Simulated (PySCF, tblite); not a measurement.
# BrH7OSi4: geometry, infrared bands and NMR shifts

Aim: predict the infrared bands and NMR shifts of BrH7OSi4 (`O[Si@@H]1[SiH2][SiH2][Si@H]1Br`).

The runs use tblite 0.8.0 and PySCF 2.14.0, with density-fitted response routines of our own; the level of theory stands in each step. All values are computed, except where a source is named. Atoms count from 0, in the outputs and in this text.

**1. Starting geometry**

13 atoms, charge 0, multiplicity 1; geometry from: force field or distance geometry start.

Bonds of the start (Å): O0–Si1 1.72, Si1–Si2 2.23, Si2–Si3 2.25, Si3–Si4 2.26, Si4–Br5 2.25, Si4–Si1 2.25, O0–H6 0.98, Si1–H7 1.46, Si2–H8 1.48, Si2–H9 1.46, Si3–H10 1.46, Si3–H11 1.47, Si4–H12 1.48.

**2. Geometry optimisation with GFN2-xTB**

Job settings and geometry (Å):

```
{"job": {"kind": "relax", "xc": "GFN2-xTB", "basis": "xTB"}, "charge": 0, "multiplicity": 1}
O      2.657400    -0.696400     0.381800
Si     1.218900    -0.306200    -0.486400
Si     0.295500     1.647300     0.077100
Si    -1.688600     0.637900    -0.249400
Si    -0.636800    -1.266400     0.352400
Br    -1.310700    -3.101100    -0.756200
H      2.421100    -1.378900     1.049000
H      1.332500    -0.484300    -1.928700
H      0.578000     1.937400     1.496600
H      0.560000     2.750100    -0.838100
H     -2.736100     1.000700     0.705300
H     -2.136800     0.664000    -1.645100
H     -0.558800    -1.403400     1.824100
```

On the command line:

```console
$ OMP_NUM_THREADS=1 python probes_run.py task.json out
```

One launch serves the whole session: the jobs run in the order shown.

Log:

```text
step      E/eV     max force
  0    -506.91187    3.368
  1    -507.17405    1.071
  2    -507.23605    0.646
  3    -507.28406    0.826
  4    -507.46592    1.130
  5    -507.54271    0.682
  6    -507.59121    0.519
  7    -507.64685    0.499
  8    -507.69287    0.641
  9    -507.71937    0.450
 10    -507.73138    0.259
 11    -507.73631    0.182
 12    -507.73990    0.234
 13    -507.74453    0.211
 14    -507.74853    0.145
 15    -507.75138    0.162
 16    -507.75380    0.179
 17    -507.75675    0.203
 18    -507.76014    0.163
 19    -507.76304    0.151
 20    -507.76518    0.129
 21    -507.76750    0.129
 22    -507.77143    0.189
 23    -507.77816    0.257
 24    -507.78767    0.295
 25    -507.79805    0.391
 26    -507.80874    0.353
 27    -507.81666    0.530
 28    -507.82392    0.364
 29    -507.83354    0.392
 30    -507.84444    0.254
 31    -507.85530    0.259
 32    -507.86599    0.342
 33    -507.86974    0.791
 34    -507.88782    0.339
 35    -507.89549    0.337
 36    -507.90610    0.236
 37    -507.91110    0.209
 38    -507.91708    0.201
 39    -507.91946    0.222
 40    -507.92416    0.269
 41    -507.92875    0.234
 42    -507.93277    0.161
 43    -507.93523    0.124
 44    -507.93685    0.121
 45    -507.93856    0.234
 46    -507.94080    0.167
 47    -507.94373    0.142
 48    -507.94723    0.193
 49    -507.94999    0.212
 50    -507.95567    0.215
 51    -507.96050    0.144
 52    -507.96460    0.162
 53    -507.96671    0.188
 54    -507.96870    0.226
 55    -507.97089    0.136
 56    -507.97353    0.111
 57    -507.97670    0.147
 58    -507.97980    0.145
 59    -507.98236    0.096
 60    -507.98373    0.133
 61    -507.98345    0.215
 62    -507.98477    0.059
 63    -507.98509    0.040
 64    -507.98592    0.071
 65    -507.98632    0.066
 66    -507.98729    0.074
 67    -507.98792    0.057
 68    -507.98829    0.039
 69    -507.98847    0.038
 70    -507.98879    0.043
 71    -507.98926    0.066
 72    -507.99000    0.090
 73    -507.99086    0.090
 74    -507.99165    0.065
 75    -507.99220    0.058
 76    -507.99260    0.055
 77    -507.99303    0.051
 78    -507.99356    0.050
 79    -507.99415    0.063
 80    -507.99475    0.067
 81    -507.99539    0.090
 82    -507.99609    0.077
 83    -507.99666    0.153
 84    -507.99715    0.050
 85    -507.99747    0.052
 86    -507.99774    0.050
 87    -507.99791    0.045
 88    -507.99818    0.042
 89    -507.99835    0.041
 90    -507.99853    0.037
 91    -507.99873    0.047
 92    -507.99899    0.047
 93    -507.99926    0.059
 94    -507.99950    0.054
 95    -507.99969    0.080
 96    -507.99995    0.069
 97    -508.00037    0.084
 98    -508.00149    0.305
 99    -508.00294    0.119
100    -508.00510    0.184
101    -507.92475    2.374
102    -508.01075    0.148
103    -508.01274    0.104
104    -508.01672    0.225
105    -508.01790    0.111
106    -508.01848    0.117
107    -508.01955    0.158
108    -508.02019    0.133
109    -508.02254    0.061
110    -508.02478    0.064
111    -508.02628    0.188
112    -508.02640    0.143
113    -508.02712    0.082
114    -508.02728    0.052
115    -508.02744    0.037
116    -508.02756    0.043
117    -508.02788    0.069
118    -508.02840    0.106
119    -508.02935    0.134
120    -508.03041    0.121
121    -508.03112    0.074
122    -508.03134    0.035
123    -508.03141    0.022
124    -508.03153    0.022
125    -508.03171    0.020
126    -508.03190    0.017
127    -508.03200    0.010
128    -508.03203    0.008
```

Step by step: (not every step is listed)

```csv
step,energy from step 0 (eV),largest force (eV/Å)
0,0.0000,3.3677
1,-0.2622,1.0707
2,-0.3242,0.6455
3,-0.3722,0.8258
4,-0.5540,1.1301
5,-0.6308,0.6823
6,-0.6793,0.5189
7,-0.7350,0.4990
8,-0.7810,0.6407
19,-0.8512,0.1511
30,-0.9326,0.2543
41,-1.0169,0.2336
52,-1.0527,0.1621
63,-1.0732,0.0405
74,-1.0798,0.0650
85,-1.0856,0.0520
96,-1.0881,0.0692
107,-1.1077,0.1582
118,-1.1165,0.1057
123,-1.1195,0.0225
124,-1.1197,0.0216
125,-1.1198,0.0203
126,-1.1200,0.0165
127,-1.1201,0.0102
128,-1.1202,0.0081
```

Close pairs (by a distance rule), those that changed most:

```csv
bond,before (Å),after (Å),change (Å)
Si1–Si2,2.233,2.365,+0.132
Si3–Si4,2.257,2.379,+0.122
Si2–Si3,2.250,2.366,+0.116
Si1–Si4,2.251,2.348,+0.096
O0–Si1,1.725,1.642,-0.083
Si4–Br5,2.247,2.288,+0.041
O0–H6,0.983,0.952,-0.031
Si4–H12,1.480,1.467,-0.013
```

The next job starts from the end point, and lists it.

**3. Vibrational analysis with GFN2-xTB**

Job settings and geometry (Å):

```
{"job": {"kind": "ir", "xc": "GFN2-xTB", "basis": "xTB"}, "charge": 0, "multiplicity": 1}
O      1.964014    -0.755565     1.218851
Si     1.347297    -0.540777    -0.288013
Si     0.365031     1.605414    -0.440466
Si    -1.705751     0.711409     0.274752
Si    -0.775202    -1.470578     0.089690
Br    -1.562312    -2.392818    -1.850718
H      2.806548    -0.398936     1.482216
H      2.347483    -1.025116    -1.250737
H      0.927992     2.663910     0.413912
H      0.362603     2.199559    -1.782178
H     -2.104504     1.032094     1.653911
H     -2.912905     0.974466    -0.516107
H     -1.064680    -2.602574     0.977160
```

Log:

```text
mode    cm-1     km/mol
  1      40.4      1.66
  2      71.6      3.68
  3      89.5      3.19
  4     147.5      4.28
  5     153.9      1.41
  6     242.3      1.79
  7     284.1     32.01
  8     299.7     58.65
  9     310.9     29.57
 10     351.6      1.75
 11     363.7      5.35
 12     365.4      8.02
 13     371.8      4.54
 14     386.3     16.48
 15     429.9      7.58
 16     446.0      7.04
 17     476.9      1.28
 18     531.2     84.77
 19     578.1    520.68
 20     598.8    458.42
 21     664.8    148.62
 22     684.1    166.71
 23     788.7    209.41
 24     805.7    210.68
 25     828.8    215.27
 26     843.5     89.08
 27    2147.9    243.26
 28    2155.0    195.68
 29    2164.8    423.83
 30    2185.3    260.69
 31    2200.7    280.90
 32    2208.0    366.55
 33    3673.7      3.78
```

Which atoms move in the most intense modes:

```csv
cm⁻¹,km/mol,atoms
578,520.7,"H7 23 %, H8 13 %, H11 13 %, H9 13 %"
599,458.4,"H10 23 %, H9 23 %, H8 20 %, H11 18 %"
829,215.3,"H8 28 %, H9 26 %, H11 20 %, H10 19 %"
2148,243.3,"H7 67 %, H8 26 %"
2165,423.8,"H10 77 %, H8 15 %"
2185,260.7,H12 93 %
2201,280.9,H9 86 %
2208,366.6,H11 87 %
```

**4. NMR shieldings: PBE0/pcSseg-1**

Settings changed since step 3:

```diff
@@ -1,2 +1,2 @@
-{"job": {"kind": "ir", "xc": "GFN2-xTB", "basis": "xTB"}, "charge": 0, "multiplicity": 1}
+{"job": {"kind": "nmr", "xc": "PBE0", "basis": "pcSseg-1"}, "charge": 0, "multiplicity": 1}
 O      1.964014    -0.755565     1.218851
```

With the program's defaults for keys left out, this is: GIAO PBE0/pcSseg-1 NMR shielding, non-relativistic, gas phase.

Log:

```text
coarse grid: 55464 points
cycle   1  E = -3810.3376638012  dE = -8.121e-01  |g| = 9.792e-01  |ddm| = 3.562e+00
cycle   2  E = -3810.1613356418  dE =  1.763e-01  |g| = 1.229e+00  |ddm| = 2.384e+00
cycle   3  E = -3810.4292003286  dE = -2.679e-01  |g| = 2.734e-01  |ddm| = 2.048e+00
cycle   4  E = -3810.4419541293  dE = -1.275e-02  |g| = 3.509e-02  |ddm| = 3.036e-01
cycle   5  E = -3810.4420993346  dE = -1.452e-04  |g| = 1.559e-02  |ddm| = 6.700e-02
cycle   6  E = -3810.4421806167  dE = -8.128e-05  |g| = 4.371e-03  |ddm| = 3.215e-02
cycle   7  E = -3810.4421847366  dE = -4.120e-06  |g| = 8.049e-04  |ddm| = 6.214e-03
final grid: 109592 points
cycle   8  E = -3810.4422087592  dE = -3.563e-08  |g| = 9.141e-04  |ddm| = 2.895e-03
cycle   9  E = -3810.4422087086  dE =  5.058e-08  |g| = 1.087e-03  |ddm| = 2.436e-03
cycle  10  E = -3810.4422088947  dE = -1.861e-07  |g| = 1.168e-04  |ddm| = 1.304e-03
cycle  11  E = -3810.4422088974  dE = -2.725e-09  |g| = 1.533e-05  |ddm| = 1.311e-04
cycle  12  E = -3810.4422088974  dE = -3.820e-11  |g| = 4.626e-06  |ddm| = 2.607e-05
converged SCF energy = -3810.4422088974

GIAO shielding tensors (ppm)
atom      isotropic    diamagn.    paramagn.     s11        s22        s33       span
  0 O      332.964     386.663     -53.699    275.122    343.307    380.462    105.340
  1 Si     317.274     877.940    -560.667    256.186    330.319    365.316    109.130
  2 Si     446.807     880.512    -433.705    406.466    439.693    494.262     87.796
  3 Si     431.836     880.069    -448.233    389.094    420.802    485.613     96.519
  4 Si     339.471     878.094    -538.623    275.852    342.285    400.276    124.423
  5 Br    2856.376    3124.720    -268.344   2783.167   2849.912   2936.049    152.882
  6 H       31.407      30.277       1.130     23.048     25.583     45.590     22.543
  7 H       24.991      28.175      -3.184     22.156     24.070     28.749      6.593
  8 H       27.634      29.265      -1.630     24.320     24.965     33.618      9.298
  9 H       27.669      29.203      -1.534     24.764     25.052     33.190      8.427
 10 H       27.252      29.098      -1.846     24.080     24.625     33.051      8.971
 11 H       27.498      28.852      -1.354     23.763     25.854     32.877      9.114
 12 H       25.086      28.286      -3.200     20.369     24.440     30.448     10.078
```

Run time: 55 s. Hardware: 1 thread of Intel Xeon at 2.70GHz, shared host; peak memory 0.79 GiB.

Shifts follow as δ = σ(reference) − σ, with reference shieldings (ppm) from runs at the same level and on the same kind of geometry: ¹H TMS 31.72, ²⁹Si TMS 349.2, ¹⁷O H2O 336.1, ⁷⁹Br HBr 2622. The references are single molecules in the gas phase, so shifts against H2O, NH3, PH3, H3PO4 or CFCl3 are not on the usual liquid scales and can be off by tens of ppm.

```csv
atoms,environment,σ (ppm),δ (ppm)
H7,"hydrogen on a silicon bonded to O, 2 Si, in a 4-membered ring",24.99,6.73
H12,"hydrogen on a silicon bonded to Br, 2 Si, in a 4-membered ring",25.09,6.63
H10,"hydrogen on a silicon bonded to 2 Si, in a 4-membered ring",27.25,4.47
H11,"hydrogen on a silicon bonded to 2 Si, in a 4-membered ring",27.50,4.22
H8,"hydrogen on a silicon bonded to 2 Si, in a 4-membered ring",27.63,4.08
H9,"hydrogen on a silicon bonded to 2 Si, in a 4-membered ring",27.67,4.05
H6,hydrogen on an oxygen bonded to Si,31.41,0.31
O0,"oxygen bonded to Si, H",333.0,3.1
Si1,"silicon bonded to O, 2 Si, H, in a 4-membered ring",317.3,31.9
Si4,"silicon bonded to Br, 2 Si, H, in a 4-membered ring",339.5,9.7
Si3,"silicon bonded to 2 Si, 2 H, in a 4-membered ring",431.8,-82.7
Si2,"silicon bonded to 2 Si, 2 H, in a 4-membered ring",446.8,-97.6
Br5,bromine bonded to Si,2856,-234
```

The run also stored atomic charges by several schemes (e):

```csv
atoms,Mulliken,IAO,Hirshfeld,ESP fit
O0,-0.56,-0.79,-0.31,-0.61
Si1,0.53,0.64,0.26,0.45
Si2,-0.02,0.11,0.13,-0.07
Si3,0.08,0.16,0.15,0.22
Si4,0.20,0.29,0.17,-0.02
Br5,-0.38,-0.29,-0.16,-0.19
```

Mayer bond orders: O0–Si1 0.96, Si1–Si2 0.85, Si2–Si3 0.85, Si3–Si4 0.83, Si4–Br5 0.84, Si4–Si1 0.84.

Ring of atoms Si1, Si2, Si3, Si4: NICS(0) 2.7, NICS(1) -0.2, NICS(1)zz 4.7 ppm (means of both faces).

**5. What came out**

| quantity | value |
| --- | --- |
| strongest single infrared mode (GFN2-xTB) | 578 cm⁻¹, 521 km/mol |
| zero-point energy (GFN2-xTB) | 39.9 kcal/mol |
| ¹H shifts against TMS (PBE0/pcSseg-1) | 6.73, 6.63, 4.47, 4.22, 4.08, 4.05, 0.31 ppm |
| ¹⁷O shifts against H2O (PBE0/pcSseg-1) | 3.1 ppm |
| ²⁹Si shifts against TMS (PBE0/pcSseg-1) | 31.9, 9.7, -82.7, -97.6 ppm |
| ⁷⁹Br shifts against HBr (PBE0/pcSseg-1) | -234 ppm |

In words: The optimisation took 128 steps and gained 1.120 eV; among the close pairs (by a distance rule), Si1–Si2 changed most, from 2.233 to 2.365 Å. All 33 modes are real, so the xTB geometry is a minimum. The strongest single mode, at 578 cm⁻¹, has its largest shares on H7, H8, H11 and H9 (the list is cut at 4 atoms). Unscaled tight-binding wavenumbers are off by several per cent, some by more. Its intensities can rank the bands wrongly. At PBE0/pcSseg-1: The widest tensor belongs to Br5: span 153 ppm, with a paramagnetic part of -268 ppm. Spin-orbit coupling is left out, which matters for shieldings and couplings at and beside the heavy atoms.
